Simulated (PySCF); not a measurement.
**CH9BSi2 (SMILES B[SiH](C)[SiH3]): levels of theory compared**

Wanted: a comparison of 5 runs (HF/STO-3G, HF/3-21G, HF/def2-SVP, HF/def2-TZVP, TPSSh/6-31G) of CH9BSi2. Input form: a Python script.

The calculation is run with PySCF 2.14.0.

## Step 1: Starting point

CH9BSi2: 13 atoms, total charge 0, spin state singlet. SMILES: `B[SiH](C)[SiH3]`. Geometry: relaxed at PBE0-D4/def2-TZVP.

Bond lengths: B1–Si2 1.986 Å, Si2–C3 1.882 Å, Si2–Si4 2.360 Å, B1–H5 1.196 Å, B1–H6 1.197 Å, Si2–H7 1.493 Å, C3–H8 1.092 Å, C3–H9 1.092 Å, C3–H10 1.092 Å, Si4–H11 1.487 Å, Si4–H12 1.489 Å, Si4–H13 1.490 Å. Some angles: B1–Si2–C3 116.9°, B1–Si2–Si4 100.1°, C3–Si2–Si4 109.4°, B1–Si2–H7 113.3°, C3–Si2–H7 110.5°, Si4–Si2–H7 105.5°, Si2–B1–H5 120.8°, Si2–B1–H6 121.4°, Si2–C3–H8 111.2°, Si2–C3–H9 110.7°.

## Step 2: Energy and forces at HF/STO-3G (run 1)

File input.py:

```python
import pyscf.grad
from pyscf import gto

mol = gto.Mole()
mol.atom = [
    ('B', (1.589100, 1.109300, -0.655900)),
    ('Si', (0.000600, 0.550700, 0.397000)),
    ('C', (0.278800, -0.734700, 1.742800)),
    ('Si', (-1.324500, -0.383900, -1.317800)),
    ('H', (1.582700, 2.130900, -1.278400)),
    ('H', (2.535600, 0.387900, -0.788000)),
    ('H', (-0.788600, 1.700800, 0.928700)),
    ('H', (-0.669300, -1.085300, 2.155500)),
    ('H', (0.870000, -0.315400, 2.560100)),
    ('H', (0.818600, -1.595700, 1.342500)),
    ('H', (-1.655100, 0.624400, -2.360200)),
    ('H', (-0.621300, -1.521800, -1.972200)),
    ('H', (-2.596200, -0.902000, -0.739500)),
]
mol.charge = 0
mol.basis = 'sto-3g'
mol.max_memory = 1860
mol.verbose = 3
mol.build()

calc0 = mol.RHF()
calc0.conv_tol = 1e-10
calc0.kernel()
if not calc0.converged:
    calc0 = calc0.newton().run(calc0.mo_coeff, calc0.mo_occ)

etot = calc0.e_tot
print('E(%s) = %.9f' % ('HF', etot))
grad = calc0.Gradients().kernel()
dip = calc0.dip_moment()
pop, q = calc0.mulliken_pop()
```

On the command line:

```bash
$ OMP_NUM_THREADS=1 python input.py
```

Log:

```text
converged SCF energy = -638.220137502581
E(HF) = -638.220137503
--------------- RHF gradients ---------------
         x                y                z
0 B    -0.0083561016    -0.0018800954    -0.0002083358
1 Si     0.0315482870    -0.0104597747     0.0293150212
2 C    -0.0038386994    -0.0045293576     0.0006153802
3 Si     0.0019314573     0.0029171474    -0.0067720060
4 H    -0.0007654029     0.0195819750    -0.0119004078
5 H     0.0179186224    -0.0148838463    -0.0020213540
6 H    -0.0217509455     0.0256450842     0.0088389449
7 H    -0.0076837146    -0.0021000977     0.0026033186
8 H     0.0046505985     0.0054950830     0.0047514434
9 H     0.0044639600    -0.0057593675    -0.0049236785
10 H    -0.0070783364     0.0229745388    -0.0226212044
11 H     0.0166624176    -0.0257984704    -0.0134548675
12 H    -0.0277021424    -0.0112028187     0.0157777456
----------------------------------------------
Dipole moment(X, Y, Z, Debye):  0.30301,  0.14093,  0.50153
 ** Mulliken pop  **
pop of  0 B 1s            1.99107
pop of  0 B 2s            1.09043
pop of  0 B 2px           0.74217
pop of  0 B 2py           0.71317
pop of  0 B 2pz           0.41549
pop of  1 Si 1s           1.99962
pop of  1 Si 2s           1.98742
pop of  1 Si 3s           1.25046
pop of  1 Si 2px          1.96522
pop of  1 Si 2py          1.96381
pop of  1 Si 2pz          1.96384
pop of  1 Si 3px          0.83247
pop of  1 Si 3py          0.76100
pop of  1 Si 3pz          0.78865
pop of  2 C 1s            1.99220
pop of  2 C 2s            1.23491
pop of  2 C 2px           1.00909
pop of  2 C 2py           1.05685
pop of  2 C 2pz           1.06037
pop of  3 Si 1s           1.99963
pop of  3 Si 2s           1.98780
pop of  3 Si 3s           1.26156
pop of  3 Si 2px          1.96530
pop of  3 Si 2py          1.96487
pop of  3 Si 2pz          1.96562
pop of  3 Si 3px          0.80045
pop of  3 Si 3py          0.78211
pop of  3 Si 3pz          0.82082
pop of  4 H 1s            1.06976
pop of  5 H 1s            1.07101
pop of  6 H 1s            1.16061
pop of  7 H 1s            0.94871
pop of  8 H 1s            0.95107
pop of  9 H 1s            0.94984
pop of  10 H 1s           1.15909
pop of  11 H 1s           1.16254
pop of  12 H 1s           1.16097
 ** Mulliken atomic charges  **
charge of    0B =      0.04767
charge of    1Si =      0.48751
charge of    2C =     -0.35342
charge of    3Si =      0.45183
charge of    4H =     -0.06976
charge of    5H =     -0.07101
charge of    6H =     -0.16061
charge of    7H =      0.05129
charge of    8H =      0.04893
charge of    9H =      0.05016
charge of   10H =     -0.15909
charge of   11H =     -0.16254
charge of   12H =     -0.16097
```

Wall time 2.7 s (1 thread of Intel Xeon at 2.70GHz, shared host); peak memory 0.12 GiB.

## Step 3: Energy and gradient at HF/3-21G (run 2)

File job.py:

```python
# B[SiH](C)[SiH3]
import pyscf.grad
from pyscf import gto

mol = gto.Mole()
mol.atom = '''
B      3.002964     2.096273    -1.239471
Si     0.001134     1.040672     0.750221
C      0.526856    -1.388382     3.293415
Si    -2.502942    -0.725466    -2.490281
H      2.990870     4.026817    -2.415826
H      4.791590     0.733025    -1.489104
H     -1.490238     3.214046     1.754989
H     -1.264794    -2.050920     4.073305
H      1.644062    -0.596020     4.837888
H      1.546930    -3.015436     2.536957
H     -3.127686     1.179945    -4.460132
H     -1.174087    -2.875785    -3.726918
H     -4.906107    -1.704533    -1.397452
'''
mol.unit = 'bohr'
mol.verbose = 4
mol.spin = 0
mol.max_memory = 1860
mol.basis = '3-21g'
mol.build()

hf = mol.RHF()
hf.conv_tol = 1e-10
hf.kernel()
if not hf.converged:
    hf = hf.newton().run(hf.mo_coeff, hf.mo_occ)

etot = hf.e_tot
print('E(%s) = %.9f' % ('HF', etot))
grad = hf.Gradients().kernel()
hf.analyze()
```

On the command line:

```bash
$ OMP_NUM_THREADS=1 python job.py
```

Log:

```text
PySCF version 2.14.0

[... 87 lines left out ...]
Two-electron Coulomb Energy =          492.767996738587613
[... 10 lines left out ...]
MO #8   energy= -4.19159516093321  occ= 2
[... 8 lines left out ...]
MO #17  energy= -0.56602770088353  occ= 2
[... 8 lines left out ...]
MO #26  energy= 0.153934612734164  occ= 0
[... 8 lines left out ...]
MO #35  energy= 0.334061362314493  occ= 0
[... 8 lines left out ...]
MO #44  energy= 0.598596997655243  occ= 0
[... 8 lines left out ...]
MO #53  energy= 1.32238703723162   occ= 0
[... 8 lines left out ...]
MO #62  energy= 2.02090726305195   occ= 0
[... 78 lines left out ...]
Dipole moment(X, Y, Z, Debye):  0.60083, -0.14739,  0.82698
```

Run time: 3.3 s. Hardware: 1 thread of Intel Xeon at 2.70GHz, shared host; peak memory 0.13 GiB.

Runs 3 to 4 aren't shown in full; the table further down has their settings and results.

## Step 4: Energy and forces at TPSSh/6-31G (run 5)

File run.py:

```python
import pyscf.grad
from pyscf import gto, dft

mol = gto.Mole()
mol.atom = [
    ('B', (1.589100, 1.109300, -0.655900)),
    ('Si', (0.000600, 0.550700, 0.397000)),
    ('C', (0.278800, -0.734700, 1.742800)),
    ('Si', (-1.324500, -0.383900, -1.317800)),
    ('H', (1.582700, 2.130900, -1.278400)),
    ('H', (2.535600, 0.387900, -0.788000)),
    ('H', (-0.788600, 1.700800, 0.928700)),
    ('H', (-0.669300, -1.085300, 2.155500)),
    ('H', (0.870000, -0.315400, 2.560100)),
    ('H', (0.818600, -1.595700, 1.342500)),
    ('H', (-1.655100, 0.624400, -2.360200)),
    ('H', (-0.621300, -1.521800, -1.972200)),
    ('H', (-2.596200, -0.902000, -0.739500)),
]
mol.verbose = 4
mol.basis = '6-31g'
mol.max_memory = 1860
mol.build()

mf = dft.RKS(mol)
mf.xc = 'tpssh'
mf.grids.level = 5
mf.conv_tol = 1e-10
mf.kernel()
if not mf.converged:
    mf = mf.newton().run(mf.mo_coeff, mf.mo_occ)

e_final = mf.e_tot
print('E(%s) = %.9f' % ('TPSSH', e_final))
grad = mf.Gradients().kernel()
dip = mf.dip_moment()
pop, q = mf.mulliken_pop()
```

On the command line:

```bash
$ OMP_NUM_THREADS=1 python run.py
```

Log:

```text
PySCF version 2.14.0

[... 80 lines left out ...]
converged SCF energy = -647.270858102695
[... 13 lines left out ...]
Dipole moment(X, Y, Z, Debye):  0.30925, -0.35767,  0.76400
[... 76 lines left out ...]
charge of   12H =     -0.10151
```

Run time: 61 s. Hardware: 1 thread of Intel Xeon at 2.70GHz, shared host; peak memory 0.63 GiB.

## Step 5: Overview of the runs

```
run         level  integration grid  energy (Eh)  dipole moment (D)  HOMO energy (eV)  LUMO energy (eV)  wall time
  1     HF/STO-3G                 –  -638.220138               0.60             -7.91              6.27      2.7 s
  2      HF/3-21G                 –  -642.176025               1.03            -10.11              1.37      3.3 s
  3   HF/def2-SVP                 –  -645.392180               1.09            -10.15              1.23       22 s
  4  HF/def2-TZVP                 –  -645.667208               1.09            -10.09              1.07    1.8 min
  5   TPSSh/6-31G                 5  -647.270858               0.90             -7.14             -2.42       61 s
```

## Step 6: Summary of results

| quantity | value |
| --- | --- |
| run 5: total energy | -647.27086 Eh |
| run 5: dipole moment | 0.90 D |
| run 5: HOMO energy | -7.14 eV |
| run 5: LUMO energy | -2.42 eV |
| run 5: HOMO–LUMO gap | 4.72 eV |
| run 5: largest force on an atom | 0.657 eV/Å |

The dipole moment (its size) runs from 0.60 D (HF/STO-3G) to 1.09 D (HF/def2-TZVP). The HOMO–LUMO gap runs from 4.72 eV (TPSSh/6-31G) to 14.18 eV (HF/STO-3G). The two ends differ in method and basis. In run 1 the basis is minimal, so the values are rough. All runs together took 3.3 min, the longest 1.8 min.
